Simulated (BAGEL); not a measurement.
# CHClFNOSi (SMILES O=C=N[SiH](F)Cl) at HF/3-21G (density fitting with cc-pvqz-jkfit)

Aim: the vertical singlet–triplet gap of CHClFNOSi at HF/3-21G (density fitting with cc-pvqz-jkfit), from 2 runs. 

Program for the calculation: BAGEL 1.2.2.

4 further runs of the same task are left out: 3 that didn't finish, 1 set aside as unsound or not needed.

## (1) The system as given

The species is CHClFNOSi (7 atoms), meant as a singlet with charge 0. SMILES: `O=C=N[SiH](F)Cl`. The shape is that of a PBE0-D4/def2-TZVP optimisation. This is one conformer, not always the lowest.

Bond lengths: O1–C2 1.159 Å, C2–N3 1.198 Å, N3–Si4 1.686 Å, Si4–F5 1.581 Å, Si4–Cl6 2.029 Å, Si4–H7 1.466 Å. Angles: O1–C2–N3 177.6°, C2–N3–Si4 156.6°, N3–Si4–F5 108.1°, N3–Si4–Cl6 110.5°, F5–Si4–Cl6 108.3°, N3–Si4–H7 110.6°, F5–Si4–H7 109.0°, Cl6–Si4–H7 110.3°.

## (2) The energy at HF/3-21G (density fitting with cc-pvqz-jkfit)

The input, input.json:

```json
{ "bagel" : [

{
  "title" : "molecule",
  "basis" : "3-21g",
  "df_basis" : "cc-pvqz-jkfit",
  "angstrom" : true,
  "geometry" : [
    { "atom" : "O", "xyz" : [    0.815200,   -2.357500,    1.658700 ] },
    { "atom" : "C", "xyz" : [    0.512200,   -1.559700,    0.874600 ] },
    { "atom" : "N", "xyz" : [    0.199300,   -0.771000,    0.028300 ] },
    { "atom" : "Si", "xyz" : [   -0.274200,    0.722000,   -0.596700 ] },
    { "atom" : "F", "xyz" : [    0.917700,    1.292700,   -1.464400 ] },
    { "atom" : "Cl", "xyz" : [   -0.652900,    2.033600,    0.904000 ] },
    { "atom" : "H", "xyz" : [   -1.456100,    0.571700,   -1.450200 ] }
  ]
},
{
  "title" : "hf"
},
{
  "title" : "print",
  "file" : "orbitals.molden",
  "orbitals" : true
}

]}
```

Launch:

```sh
$ BAGEL_NUM_THREADS=1 BAGEL input.json > input.out
```

The program printed:

```text
* using 1 threads per process

  ===============================================================
  ===============================================================

  *** Geometry ***

  { "atom" : "O", "xyz" : [      1.540505,     -4.455029,      3.134489 ] },
  { "atom" : "C", "xyz" : [      0.967918,     -2.947406,      1.652754 ] },
  { "atom" : "N", "xyz" : [      0.376622,     -1.456979,      0.053479 ] },
  { "atom" : "Si", "xyz" : [     -0.518163,      1.364382,     -1.127600 ] },
  { "atom" : "F", "xyz" : [      1.734202,      2.442849,     -2.767315 ] },
  { "atom" : "Cl", "xyz" : [     -1.233802,      3.842947,      1.708312 ] },
  { "atom" : "H", "xyz" : [     -2.751630,      1.080356,     -2.740481 ] },

  Number of auxiliary basis functions:      771

  Since a DF basis is specified, we compute 2- and 3-index integrals:
    o Being stored without compression. Storage requirement is 0.025 GB

  Number of basis functions:       64
  Number of electrons      :       62

    * METHOD: MOLECULE                             0.40

  *** RHF ***

  === Nuclear Repulsion ===
   337.9617615255

      * DIIS with orbital gradients will be used.

  === RHF iteration (3-21g) ===
      0      -1010.37237144          0.02396205           0.10
      1      -1010.50960780          0.01571350           0.09
      2      -1010.57316368          0.00205028           0.09
      3      -1010.57442332          0.00098544           0.11
      4      -1010.57476242          0.00014090           0.09
      5      -1010.57477441          0.00003996           0.09
      6      -1010.57477576          0.00001637           0.09
      7      -1010.57477599          0.00000628           0.09
      8      -1010.57477601          0.00000287           0.09
      9      -1010.57477602          0.00000170           0.09
     10      -1010.57477603          0.00000107           0.09
     11      -1010.57477603          0.00000040           0.09
     12      -1010.57477603          0.00000019           0.09
     13      -1010.57477603          0.00000007           0.09
     14      -1010.57477603          0.00000003           0.10
     15      -1010.57477603          0.00000002           0.09
     16      -1010.57477603          0.00000001           0.09
    * SCF iteration converged.

    * Permanent dipole moment:
           (    0.530578,     0.280747,     0.468414) a.u.

    * METHOD: HF                                   1.77

    * METHOD: PRINT                                0.00

  ===============================================================
```

It took 2.5 s on 1 thread of Intel Xeon 6975P-C (Granite Rapids), shared host; peak memory 0.14 GiB.

## (3) The triplet, same level

The input, calc.json:

```json
{ "bagel": [

{
  "title": "molecule",
  "basis": "3-21g",
  "df_basis": "cc-pvqz-jkfit",
  "angstrom": true,
  "geometry": [
    { "atom": "O", "xyz": [    0.815200,   -2.357500,    1.658700 ] },
    { "atom": "C", "xyz": [    0.512200,   -1.559700,    0.874600 ] },
    { "atom": "N", "xyz": [    0.199300,   -0.771000,    0.028300 ] },
    { "atom": "Si", "xyz": [   -0.274200,    0.722000,   -0.596700 ] },
    { "atom": "F", "xyz": [    0.917700,    1.292700,   -1.464400 ] },
    { "atom": "Cl", "xyz": [   -0.652900,    2.033600,    0.904000 ] },
    { "atom": "H", "xyz": [   -1.456100,    0.571700,   -1.450200 ] }
  ]
},
{
  "title": "uhf",
  "nopen": 2
},
{
  "title": "print",
  "file": "orbitals.molden",
  "orbitals": true
}

]}
```

Launch:

```sh
$ BAGEL_NUM_THREADS=1 BAGEL calc.json > calc.out
```

The program printed:

```text
* using 1 threads per process

  ===============================================================
  ===============================================================

  *** Geometry ***

  { "atom" : "O", "xyz" : [      1.540505,     -4.455029,      3.134489 ] },
  { "atom" : "C", "xyz" : [      0.967918,     -2.947406,      1.652754 ] },
  { "atom" : "N", "xyz" : [      0.376622,     -1.456979,      0.053479 ] },
  { "atom" : "Si", "xyz" : [     -0.518163,      1.364382,     -1.127600 ] },
  { "atom" : "F", "xyz" : [      1.734202,      2.442849,     -2.767315 ] },
  { "atom" : "Cl", "xyz" : [     -1.233802,      3.842947,      1.708312 ] },
  { "atom" : "H", "xyz" : [     -2.751630,      1.080356,     -2.740481 ] },

  Number of auxiliary basis functions:      771

  Since a DF basis is specified, we compute 2- and 3-index integrals:
    o Being stored without compression. Storage requirement is 0.025 GB

  Number of basis functions:       64
  Number of electrons      :       62

    * METHOD: MOLECULE                             0.46

  *** Open-shell HF ***

  === Nuclear Repulsion ===
   337.9617615255

      * DIIS with orbital gradients will be used.

  === UHF iteration (3-21g) ===
      0      -1010.00943851          0.04471629           0.19
      1      -1010.16741678          0.03432210           0.18
      2      -1010.24537633          0.02546161           0.17
      3      -1010.30786643          0.00468267           0.17
      4      -1010.32227467          0.00298179           0.17
      5      -1010.33561144          0.00179060           0.17
      6      -1010.33748764          0.00107389           0.17
      7      -1010.33922870          0.00073160           0.20
      8      -1010.33991286          0.00050549           0.17
      9      -1010.34034000          0.00037290           0.17
[... 68 lines of this table left out ...]
     78      -1010.34364701          0.00000002           0.18
     79      -1010.34364701          0.00000002           0.18
     80      -1010.34364701          0.00000001           0.18
     81      -1010.34364701          0.00000001           0.17
    * SCF iteration converged.

    * S^2 (UHF) is 2.0153

    * Permanent dipole moment:
           (    0.523970,     0.386119,     0.633472) a.u.

    * METHOD: UHF                                 14.47

    * METHOD: PRINT                                0.00

  ===============================================================
```

Run time: 15 s. Hardware: 1 thread of Intel Xeon 6975P-C (Granite Rapids), shared host; peak memory 0.14 GiB.

## (4) Results

Level: HF/3-21G (density fitting with cc-pvqz-jkfit).

| quantity | value |
| --- | --- |
| singlet: total energy | -1010.57478 Eh |
| singlet: dipole moment | 1.94 D |
| singlet: HOMO energy | -12.73 eV |
| singlet: LUMO energy | 3.55 eV |
| singlet: HOMO–LUMO gap | 16.28 eV |
| triplet: total energy | -1010.34365 Eh |
| triplet: dipole moment | 2.31 D |
| triplet: ⟨S²⟩ | 2.015 |
| vertical energy of the triplet above the singlet | 6.289 eV |

In words: At this shape the triplet lies 6.29 eV (607 kJ/mol) above the singlet.
